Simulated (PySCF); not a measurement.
# C₂H₅BrS₂Si: NMR shifts at several levels of theory

Aim: compute the NMR shifts of C₂H₅BrS₂Si (`Br[SiH]1SCCS1`) at several levels, and see how far they spread and what each costs.

Programs: PySCF 2.14.0, with density-fitted response routines of our own. Each step states its level of theory. These are calculated values for one molecule in the gas phase, unless marked as measured. Atoms are numbered from 0 throughout.

## Step 1: The molecule as given

11 atoms, charge 0, multiplicity 1; geometry from: GFN2-xTB. The atoms were then displaced at random by about 0.01 Å, so the start is not that level's minimum.

Bonds of the start (Å): Br0–Si1 2.23, Si1–S2 2.15, S2–C3 1.78, C3–C4 1.52, C4–S5 1.82, S5–Si1 2.13, Si1–H6 1.45, C3–H7 1.11, C3–H8 1.11, C4–H9 1.07, C4–H10 1.10.

## Step 2: Optimising the geometry at PBE0-D3(BJ)/def2-SVP

The job: settings as JSON, then the geometry in Å.

```
{"job": {"xc": "PBE0", "basis": "def2-SVP", "d3": "d3bj", "grid": 1, "shake": 0.01, "kind": "geom"}, "charge": 0, "multiplicity": 1}
Br     3.304340    -0.001750     1.330360
Si     1.727360    -0.053600    -0.248010
S      0.395350     1.635990    -0.231940
C     -0.999180     0.708600     0.383050
C     -1.122000    -0.663310    -0.268770
S      0.360330    -1.647730     0.106700
H      2.410140    -0.147540    -1.524160
H     -1.891050     1.311690     0.129610
H     -0.952420     0.631920     1.490690
H     -1.220550    -0.580440    -1.331600
H     -1.974190    -1.219660     0.148400
```

Command:

```bash
$ OMP_NUM_THREADS=1 python probes_run.py task.json out
```

The driver reads the jobs from task.json and runs them one after another.

What it wrote:

```text
step   0  E = -3737.87582636  max force = 0.025049
step   1  E = -3737.87846172  max force = 0.005950
step   2  E = -3737.87879507  max force = 0.001798
step   3  E = -3737.87891973  max force = 0.002345
step   4  E = -3737.87895409  max force = 0.002639
step   5  E = -3737.87898206  max force = 0.001614
step   6  E = -3737.87902109  max force = 0.000651
step   7  E = -3737.87903551  max force = 0.000966
step   8  E = -3737.87904047  max force = 0.000700
step   9  E = -3737.87904648  max force = 0.000688
step  10  E = -3737.87905121  max force = 0.000554
step  11  E = -3737.87905320  max force = 0.000779
step  12  E = -3737.87905562  max force = 0.000406
optimisation converged
```

Run time: 2.1 min. Hardware: 1 thread of Arm Neoverse V2, shared host; peak memory 0.59 GiB.

The steps of the relaxation:

| step | energy from step 0 (eV) | largest force component (eV/Å) |
| --- | --- | --- |
| 0 | 0.0000 | 1.2881 |
| 1 | -0.0717 | 0.3060 |
| 2 | -0.0808 | 0.0925 |
| 3 | -0.0842 | 0.1206 |
| 4 | -0.0851 | 0.1357 |
| 5 | -0.0859 | 0.0830 |
| 6 | -0.0869 | 0.0335 |
| 7 | -0.0873 | 0.0497 |
| 8 | -0.0875 | 0.0360 |
| 9 | -0.0876 | 0.0354 |
| 10 | -0.0878 | 0.0285 |
| 11 | -0.0878 | 0.0401 |
| 12 | -0.0879 | 0.0209 |

Distances of close pairs at the start and the end, largest changes first:

| bond | before (Å) | after (Å) | change (Å) |
| --- | --- | --- | --- |
| S2–C3 | 1.784 | 1.833 | +0.049 |
| Si1–H6 | 1.450 | 1.484 | +0.034 |
| C4–H9 | 1.071 | 1.100 | +0.029 |
| Si1–S2 | 2.152 | 2.133 | -0.018 |
| C4–S5 | 1.819 | 1.834 | +0.015 |
| C3–H8 | 1.111 | 1.101 | -0.011 |
| Si1–S5 | 2.130 | 2.140 | +0.010 |
| C3–C4 | 1.524 | 1.514 | -0.010 |

The end geometry stands in the next job.

| at the end point | value |
| --- | --- |
| point group (found at 0.08 Å tolerance) | C1 |
| rotational constants (GHz, main isotopes) | 2.119, 0.805, 0.659 |
| dipole moment (D) | 2.61 |

## Step 3: Shielding tensors: PBE0/pcSseg-1

The job: settings as JSON, then the geometry in Å.

```
{"job": {"kind": "nmr", "xc": "PBE0", "basis": "pcSseg-1", "pop": false}, "charge": 0, "multiplicity": 1}
Br     3.251701    -0.711448     1.056392
Si     1.795947    -0.568732    -0.628038
S      0.474062     1.102033    -0.522420
C     -0.890259     0.134426     0.228257
C     -1.102603    -1.167394    -0.514388
S      0.413316    -2.199481    -0.532328
H      2.624877    -0.496988    -1.856717
H     -1.785381     0.771439     0.159974
H     -0.670266    -0.044275     1.291652
H     -1.421086    -0.980141    -1.550457
H     -1.870843    -1.777951    -0.014251
```

Level: GIAO PBE0/pcSseg-1 NMR shielding, non-relativistic, gas phase.

What it wrote:

```text
coarse grid: 49096 points
cycle   1  E = -3738.2065297800  dE = -5.450e-01  |g| = 7.286e-01  |ddm| = 3.367e+00
cycle   2  E = -3738.2055720419  dE =  9.577e-04  |g| = 4.454e-01  |ddm| = 8.780e-01
cycle   3  E = -3738.2343567204  dE = -2.878e-02  |g| = 1.641e-01  |ddm| = 6.653e-01
cycle   4  E = -3738.2420669987  dE = -7.710e-03  |g| = 3.485e-02  |ddm| = 2.373e-01
cycle   5  E = -3738.2422956735  dE = -2.287e-04  |g| = 6.754e-03  |ddm| = 4.194e-02
cycle   6  E = -3738.2423060692  dE = -1.040e-05  |g| = 1.460e-03  |ddm| = 1.019e-02
cycle   7  E = -3738.2423065693  dE = -5.001e-07  |g| = 6.464e-04  |ddm| = 1.967e-03
final grid: 97768 points
cycle   8  E = -3738.2423377633  dE =  9.183e-08  |g| = 9.804e-04  |ddm| = 2.168e-03
cycle   9  E = -3738.2423374292  dE =  3.341e-07  |g| = 1.487e-03  |ddm| = 2.422e-03
cycle  10  E = -3738.2423380179  dE = -5.888e-07  |g| = 5.049e-05  |ddm| = 1.460e-03
cycle  11  E = -3738.2423380185  dE = -5.375e-10  |g| = 8.098e-06  |ddm| = 6.883e-05
converged SCF energy = -3738.2423380185

GIAO shielding tensors (ppm)
atom      isotropic    diamagn.    paramagn.     s11        s22        s33       span
  0 Br    2390.897    3124.202    -733.305   2154.751   2276.434   2741.508    586.757
  1 Si     299.602     875.364    -575.762    238.530    316.590    343.685    105.155
  2 S      553.090    1057.428    -504.338    461.756    549.527    647.988    186.232
  3 C      144.575     251.356    -106.781    112.442    155.078    166.206     53.763
  4 C      141.043     249.994    -108.951    104.036    154.630    164.464     60.428
  5 S      558.594    1056.307    -497.713    440.343    532.820    702.619    262.276
  6 H       24.711      25.452      -0.741     19.473     23.095     31.564     12.091
  7 H       28.282      30.183      -1.900     21.644     26.118     37.084     15.440
  8 H       28.593      30.900      -2.307     23.611     26.361     35.806     12.194
  9 H       28.676      29.679      -1.003     22.575     26.456     36.996     14.420
 10 H       28.130      29.028      -0.898     21.483     26.060     36.847     15.364
```

Wall time 20 s (1 thread of Arm Neoverse V2, shared host); peak memory 0.96 GiB.

The references, computed at this level on geometries of the same kind, shield at (ppm): 1H TMS 31.27, 13C TMS 184.4, 29Si TMS 352.0, 33S CS2 496, 79Br HBr 2584. Their shielding less the atom's gives the shift. The references are single molecules in the gas phase. Atoms listed in one row are averaged.

| atoms | environment | σ (ppm) | δ (ppm) | δ scaled to CDCl3 |
| --- | --- | --- | --- | --- |
| C3, C4 | sp3 CH2 bonded to S | 142.8 | 41.6 | 36.3 |
| H6 | hydrogen on a silicon bonded to Br, 2 S, in a 5-membered ring | 24.71 | 6.56 | – |
| H8, H10 | hydrogen on an sp3 CH2 bonded to S | 28.36 | 2.91 | 2.97 |
| H7, H9 | hydrogen on an sp3 CH2 bonded to S | 28.48 | 2.79 | 2.86 |
| Br0 | bromine bonded to Si | 2391 | 194 | – |
| Si1 | silicon bonded to Br, 2 S, H, in a 5-membered ring | 299.6 | 52.4 | – |
| S2, S5 | sulfur bonded to C, Si, in a 5-membered ring | 556 | -60 | – |

The scaled column applies a straight-line fit of computed shieldings to shifts measured in CDCl3, with any fitted terms for Cl, Br or S neighbours (root-mean-square error 0.21 ppm for H, 2.0 ppm for C).

Ring of atoms Si1, S2, C3, C4, S5: NICS(0) -9.4, NICS(1) -5.5, NICS(1)zz -3.7 ppm (means of both faces).

## Step 4: Shielding tensors: mPW1PW91/pcSseg-1

The job, as its differences from that of step 3:

```diff
@@ -1,2 +1,2 @@
-{"job": {"kind": "nmr", "xc": "PBE0", "basis": "pcSseg-1", "pop": false}, "charge": 0, "multiplicity": 1}
+{"job": {"kind": "nmr", "xc": "mPW1PW91", "basis": "pcSseg-1", "pop": false}, "charge": 0, "multiplicity": 1}
 Br     3.251701    -0.711448     1.056392
```

With the program's defaults for keys left out, this is: GIAO mPW1PW91/pcSseg-1 NMR shielding, non-relativistic, gas phase.

What it wrote:

```text
coarse grid: 49096 points
cycle   1  E = -3739.2197644222  dE = -5.429e-01  |g| = 7.221e-01  |ddm| = 3.359e+00
cycle   2  E = -3739.2183617238  dE =  1.403e-03  |g| = 4.455e-01  |ddm| = 8.932e-01
cycle   3  E = -3739.2481769892  dE = -2.982e-02  |g| = 1.657e-01  |ddm| = 6.756e-01
cycle   4  E = -3739.2560433570  dE = -7.866e-03  |g| = 3.442e-02  |ddm| = 2.375e-01
cycle   5  E = -3739.2562625939  dE = -2.192e-04  |g| = 6.809e-03  |ddm| = 4.137e-02
cycle   6  E = -3739.2562732457  dE = -1.065e-05  |g| = 1.480e-03  |ddm| = 1.024e-02
cycle   7  E = -3739.2562737567  dE = -5.111e-07  |g| = 6.565e-04  |ddm| = 1.981e-03
final grid: 97768 points
cycle   8  E = -3739.2562977486  dE =  8.405e-08  |g| = 9.711e-04  |ddm| = 2.314e-03
cycle   9  E = -3739.2562974222  dE =  3.264e-07  |g| = 1.472e-03  |ddm| = 2.400e-03
cycle  10  E = -3739.2562980004  dE = -5.782e-07  |g| = 4.827e-05  |ddm| = 1.440e-03
cycle  11  E = -3739.2562980010  dE = -5.357e-10  |g| = 9.559e-06  |ddm| = 7.085e-05
converged SCF energy = -3739.2562980010

GIAO shielding tensors (ppm)
atom      isotropic    diamagn.    paramagn.     s11        s22        s33       span
  0 Br    2390.891    3124.450    -733.559   2153.135   2274.219   2745.319    592.184
  1 Si     297.663     875.514    -577.852    236.805    314.445    341.739    104.933
  2 S      550.220    1057.684    -507.464    458.694    545.602    646.365    187.671
  3 C      143.593     251.423    -107.830    111.441    154.199    165.139     53.697
  4 C      140.090     250.024    -109.934    103.141    153.721    163.407     60.265
  5 S      555.585    1056.528    -500.943    436.724    529.276    700.756    264.032
  6 H       24.805      25.528      -0.723     19.579     23.195     31.643     12.064
  7 H       28.342      30.230      -1.888     21.740     26.183     37.102     15.363
  8 H       28.641      30.978      -2.338     23.706     26.412     35.804     12.098
  9 H       28.722      29.719      -0.996     22.667     26.508     36.992     14.326
 10 H       28.191      29.053      -0.863     21.582     26.125     36.866     15.284
```

Wall time 20 s (1 thread of Arm Neoverse V2, shared host); peak memory 0.95 GiB.

This run: δ C3 41.7, Br0 184, Si1 53.2, S2 -60, H6 6.51, H8 2.90 ppm (means over like atoms).

## Step 5: Shielding tensors: WP04/pcSseg-1

The job, as its differences from that of step 4:

```diff
@@ -1,2 +1,2 @@
-{"job": {"kind": "nmr", "xc": "mPW1PW91", "basis": "pcSseg-1", "pop": false}, "charge": 0, "multiplicity": 1}
+{"job": {"kind": "nmr", "xc": "WP04", "basis": "pcSseg-1", "pop": false}, "charge": 0, "multiplicity": 1}
 Br     3.251701    -0.711448     1.056392
```

With the program's defaults for keys left out, this is: GIAO WP04/pcSseg-1 NMR shielding, non-relativistic, gas phase.

What it wrote:

```text
coarse grid: 49096 points
cycle   1  E = -3764.6438110536  dE = -5.984e-01  |g| = 6.423e-01  |ddm| = 3.352e+00
cycle   2  E = -3764.6044524396  dE =  3.936e-02  |g| = 6.479e-01  |ddm| = 1.468e+00
cycle   3  E = -3764.7041281153  dE = -9.968e-02  |g| = 1.825e-01  |ddm| = 9.868e-01
cycle   4  E = -3764.7129036175  dE = -8.776e-03  |g| = 6.109e-02  |ddm| = 2.922e-01
cycle   5  E = -3764.7139543657  dE = -1.051e-03  |g| = 1.273e-02  |ddm| = 8.604e-02
cycle   6  E = -3764.7139902828  dE = -3.592e-05  |g| = 4.739e-03  |ddm| = 1.503e-02
cycle   7  E = -3764.7139956013  dE = -5.319e-06  |g| = 8.695e-04  |ddm| = 5.107e-03
final grid: 97768 points
cycle   8  E = -3764.7140235502  dE =  7.252e-08  |g| = 1.284e-03  |ddm| = 4.339e-03
cycle   9  E = -3764.7140228725  dE =  6.777e-07  |g| = 2.051e-03  |ddm| = 3.841e-03
cycle  10  E = -3764.7140240206  dE = -1.148e-06  |g| = 1.416e-04  |ddm| = 2.259e-03
cycle  11  E = -3764.7140240255  dE = -4.949e-09  |g| = 3.418e-05  |ddm| = 1.685e-04
cycle  12  E = -3764.7140240258  dE = -2.437e-10  |g| = 6.104e-06  |ddm| = 4.268e-05
converged SCF energy = -3764.7140240258

GIAO shielding tensors (ppm)
atom      isotropic    diamagn.    paramagn.     s11        s22        s33       span
  0 Br    2347.575    3131.413    -783.838   2076.094   2186.585   2780.048    703.954
  1 Si     280.695     878.548    -597.853    217.955    298.915    325.215    107.260
  2 S      499.092    1062.153    -563.060    405.256    479.249    612.772    207.516
  3 C      128.912     252.949    -124.037     95.194    141.988    149.554     54.360
  4 C      125.815     251.329    -125.514     87.905    142.028    147.512     59.607
  5 S      502.034    1060.503    -558.470    384.270    462.653    659.177    274.907
  6 H       25.683      26.325      -0.642     20.577     24.147     32.326     11.750
  7 H       28.698      30.709      -2.011     22.609     26.661     36.824     14.216
  8 H       28.892      32.207      -3.315     24.441     26.753     35.482     11.042
  9 H       28.954      30.253      -1.300     23.379     26.883     36.599     13.220
 10 H       28.568      29.194      -0.626     22.466     26.594     36.642     14.176
```

Wall time 20 s (1 thread of Arm Neoverse V2, shared host); peak memory 0.96 GiB.

In short: δ C3 45.1, Br0 108, Si1 58.0, S2 -38, H6 5.88, H8 2.83 ppm (means over like atoms).

## Step 6: Nuclear shieldings: B97-2/pcSseg-1

The job, as its differences from that of step 5:

```diff
@@ -1,2 +1,2 @@
-{"job": {"kind": "nmr", "xc": "WP04", "basis": "pcSseg-1", "pop": false}, "charge": 0, "multiplicity": 1}
+{"job": {"kind": "nmr", "xc": "B97-2", "basis": "pcSseg-1", "pop": false}, "charge": 0, "multiplicity": 1}
 Br     3.251701    -0.711448     1.056392
```

Method: GIAO B97-2/pcSseg-1 NMR shielding, non-relativistic, gas phase.

What it wrote:

```text
coarse grid: 49096 points
cycle   1  E = -3739.7169084848  dE = -5.629e-01  |g| = 6.610e-01  |ddm| = 3.348e+00
cycle   2  E = -3739.7114638089  dE =  5.445e-03  |g| = 4.142e-01  |ddm| = 9.290e-01
cycle   3  E = -3739.7414901172  dE = -3.003e-02  |g| = 1.815e-01  |ddm| = 7.216e-01
cycle   4  E = -3739.7512072536  dE = -9.717e-03  |g| = 3.311e-02  |ddm| = 2.567e-01
cycle   5  E = -3739.7514093332  dE = -2.021e-04  |g| = 7.543e-03  |ddm| = 4.234e-02
cycle   6  E = -3739.7514233773  dE = -1.404e-05  |g| = 1.784e-03  |ddm| = 1.100e-02
cycle   7  E = -3739.7514240886  dE = -7.113e-07  |g| = 7.379e-04  |ddm| = 2.075e-03
final grid: 97768 points
cycle   8  E = -3739.7514269135  dE =  1.206e-07  |g| = 1.127e-03  |ddm| = 2.693e-03
cycle   9  E = -3739.7514264503  dE =  4.631e-07  |g| = 1.731e-03  |ddm| = 2.911e-03
cycle  10  E = -3739.7514272593  dE = -8.090e-07  |g| = 8.299e-05  |ddm| = 1.745e-03
cycle  11  E = -3739.7514272612  dE = -1.897e-09  |g| = 1.417e-05  |ddm| = 1.221e-04
cycle  12  E = -3739.7514272612  dE = -3.092e-11  |g| = 3.212e-06  |ddm| = 1.392e-05
converged SCF energy = -3739.7514272612

GIAO shielding tensors (ppm)
atom      isotropic    diamagn.    paramagn.     s11        s22        s33       span
  0 Br    2390.023    3125.545    -735.523   2151.399   2270.304   2748.365    596.966
  1 Si     306.163     875.693    -569.530    246.464    323.001    349.026    102.563
  2 S      554.479    1058.104    -503.625    464.483    547.234    651.721    187.238
  3 C      143.589     251.303    -107.714    111.835    154.350    164.582     52.747
  4 C      140.187     249.912    -109.725    103.783    153.982    162.796     59.013
  5 S      559.512    1056.920    -497.408    443.313    531.072    704.151    260.838
  6 H       24.924      25.630      -0.707     19.711     23.322     31.737     12.026
  7 H       28.380      30.299      -1.919     21.832     26.253     37.054     15.222
  8 H       28.682      31.127      -2.445     23.779     26.460     35.808     12.030
  9 H       28.760      29.794      -1.035     22.733     26.563     36.983     14.251
 10 H       28.228      29.092      -0.864     21.670     26.190     36.824     15.154
```

It took 20 s on 1 thread of Arm Neoverse V2, shared host; peak memory 0.96 GiB.

This run: δ C3 41.8, Br0 172, Si1 51.2, S2 -57, H6 6.45, H8 2.92 ppm (means over like atoms).

## Step 7: Nuclear shieldings: BHandHLYP/pcSseg-1

The job, as its differences from that of step 6:

```diff
@@ -1,2 +1,2 @@
-{"job": {"kind": "nmr", "xc": "B97-2", "basis": "pcSseg-1", "pop": false}, "charge": 0, "multiplicity": 1}
+{"job": {"kind": "nmr", "xc": "BHandHLYP", "basis": "pcSseg-1", "pop": false}, "charge": 0, "multiplicity": 1}
 Br     3.251701    -0.711448     1.056392
```

Method: GIAO BHandHLYP/pcSseg-1 NMR shielding, non-relativistic, gas phase.

What it wrote:

```text
coarse grid: 49096 points
cycle   1  E = -3738.9001470893  dE = -4.301e-01  |g| = 6.560e-01  |ddm| = 3.287e+00
cycle   2  E = -3738.9190031975  dE = -1.886e-02  |g| = 3.792e-01  |ddm| = 8.904e-01
cycle   3  E = -3738.9473312092  dE = -2.833e-02  |g| = 1.122e-01  |ddm| = 5.301e-01
cycle   4  E = -3738.9506536412  dE = -3.322e-03  |g| = 2.178e-02  |ddm| = 1.316e-01
cycle   5  E = -3738.9507311542  dE = -7.751e-05  |g| = 4.968e-03  |ddm| = 2.394e-02
cycle   6  E = -3738.9507369701  dE = -5.816e-06  |g| = 1.722e-03  |ddm| = 8.409e-03
final grid: 97768 points
cycle   7  E = -3738.9507531343  dE = -1.129e-07  |g| = 1.758e-03  |ddm| = 4.316e-03
cycle   8  E = -3738.9507529548  dE =  1.796e-07  |g| = 1.973e-03  |ddm| = 3.916e-03
cycle   9  E = -3738.9507539985  dE = -1.044e-06  |g| = 9.998e-05  |ddm| = 1.968e-03
cycle  10  E = -3738.9507540007  dE = -2.244e-09  |g| = 2.574e-05  |ddm| = 1.307e-04
cycle  11  E = -3738.9507540010  dE = -2.283e-10  |g| = 6.064e-06  |ddm| = 5.311e-05
converged SCF energy = -3738.9507540010

GIAO shielding tensors (ppm)
atom      isotropic    diamagn.    paramagn.     s11        s22        s33       span
  0 Br    2450.692    3124.784    -674.092   2219.971   2332.078   2800.028    580.057
  1 Si     307.873     874.238    -566.366    252.472    322.343    348.803     96.331
  2 S      569.742    1057.665    -487.922    474.205    560.793    674.229    200.024
  3 C      146.079     250.364    -104.286    116.298    154.982    166.956     50.657
  4 C      142.769     248.856    -106.087    108.582    154.134    165.592     57.010
  5 S      575.615    1056.483    -480.868    460.322    536.578    729.943    269.621
  6 H       25.294      25.691      -0.396     20.030     23.649     32.205     12.175
  7 H       28.586      30.339      -1.753     21.942     26.323     37.494     15.552
  8 H       28.883      31.142      -2.259     23.948     26.649     36.052     12.104
  9 H       28.944      29.799      -0.855     22.906     26.685     37.241     14.335
 10 H       28.452      29.167      -0.715     21.841     26.294     37.219     15.377
```

Run time: 20 s. Hardware: 1 thread of Arm Neoverse V2, shared host; peak memory 0.96 GiB.

In short: δ C3 39.6, Br0 132, Si1 50.6, S2 -80, H6 6.15, H8 2.78 ppm (means over like atoms).

## Step 8: NMR shieldings: CAM-B3LYP/pcSseg-1

The job, as its differences from that of step 7:

```diff
@@ -1,2 +1,2 @@
-{"job": {"kind": "nmr", "xc": "BHandHLYP", "basis": "pcSseg-1", "pop": false}, "charge": 0, "multiplicity": 1}
+{"job": {"kind": "nmr", "xc": "CAM-B3LYP", "basis": "pcSseg-1", "pop": false}, "charge": 0, "multiplicity": 1}
 Br     3.251701    -0.711448     1.056392
```

Level: GIAO CAM-B3LYP/pcSseg-1 NMR shielding, non-relativistic, gas phase.

What it wrote:

```text
coarse grid: 49096 points
cycle   1  E = -3739.0825087685  dE = -4.403e-01  |g| = 7.788e-01  |ddm| = 3.292e+00
cycle   2  E = -3739.1007028924  dE = -1.819e-02  |g| = 4.666e-01  |ddm| = 9.808e-01
cycle   3  E = -3739.1368372376  dE = -3.613e-02  |g| = 1.197e-01  |ddm| = 5.664e-01
cycle   4  E = -3739.1403264355  dE = -3.489e-03  |g| = 2.564e-02  |ddm| = 1.359e-01
cycle   5  E = -3739.1404325457  dE = -1.061e-04  |g| = 5.579e-03  |ddm| = 2.540e-02
cycle   6  E = -3739.1404406765  dE = -8.131e-06  |g| = 2.124e-03  |ddm| = 9.824e-03
final grid: 97768 points
cycle   7  E = -3739.1404606874  dE = -1.241e-07  |g| = 2.235e-03  |ddm| = 5.159e-03
cycle   8  E = -3739.1404602555  dE =  4.320e-07  |g| = 2.628e-03  |ddm| = 4.755e-03
cycle   9  E = -3739.1404620937  dE = -1.838e-06  |g| = 1.122e-04  |ddm| = 2.433e-03
cycle  10  E = -3739.1404620972  dE = -3.409e-09  |g| = 3.889e-05  |ddm| = 1.676e-04
cycle  11  E = -3739.1404620977  dE = -5.775e-10  |g| = 9.326e-06  |ddm| = 9.236e-05
converged SCF energy = -3739.1404620977

GIAO shielding tensors (ppm)
atom      isotropic    diamagn.    paramagn.     s11        s22        s33       span
  0 Br    2395.256    3124.506    -729.250   2147.697   2269.319   2768.751    621.055
  1 Si     289.083     875.493    -586.409    228.026    305.732    333.492    105.466
  2 S      546.516    1058.051    -511.534    448.220    539.535    651.794    203.574
  3 C      143.991     250.687    -106.696    113.419    153.005    165.549     52.130
  4 C      140.569     249.221    -108.652    105.348    152.165    164.194     58.845
  5 S      552.453    1056.853    -504.400    434.525    514.154    708.680    274.155
  6 H       25.029      25.756      -0.727     19.800     23.433     31.854     12.054
  7 H       28.488      30.333      -1.845     21.926     26.335     37.202     15.276
  8 H       28.767      31.276      -2.509     23.823     26.623     35.854     12.032
  9 H       28.836      29.885      -1.049     22.796     26.678     37.034     14.238
 10 H       28.348      29.154      -0.806     21.804     26.297     36.942     15.137
```

It took 29 s on 1 thread of Arm Neoverse V2, shared host; peak memory 0.98 GiB.

Key values: δ C3 40.2, Br0 169, Si1 54.3, S2 -62, H6 6.30, H8 2.77 ppm (means over like atoms).

(Continued in part 2 of 2.)
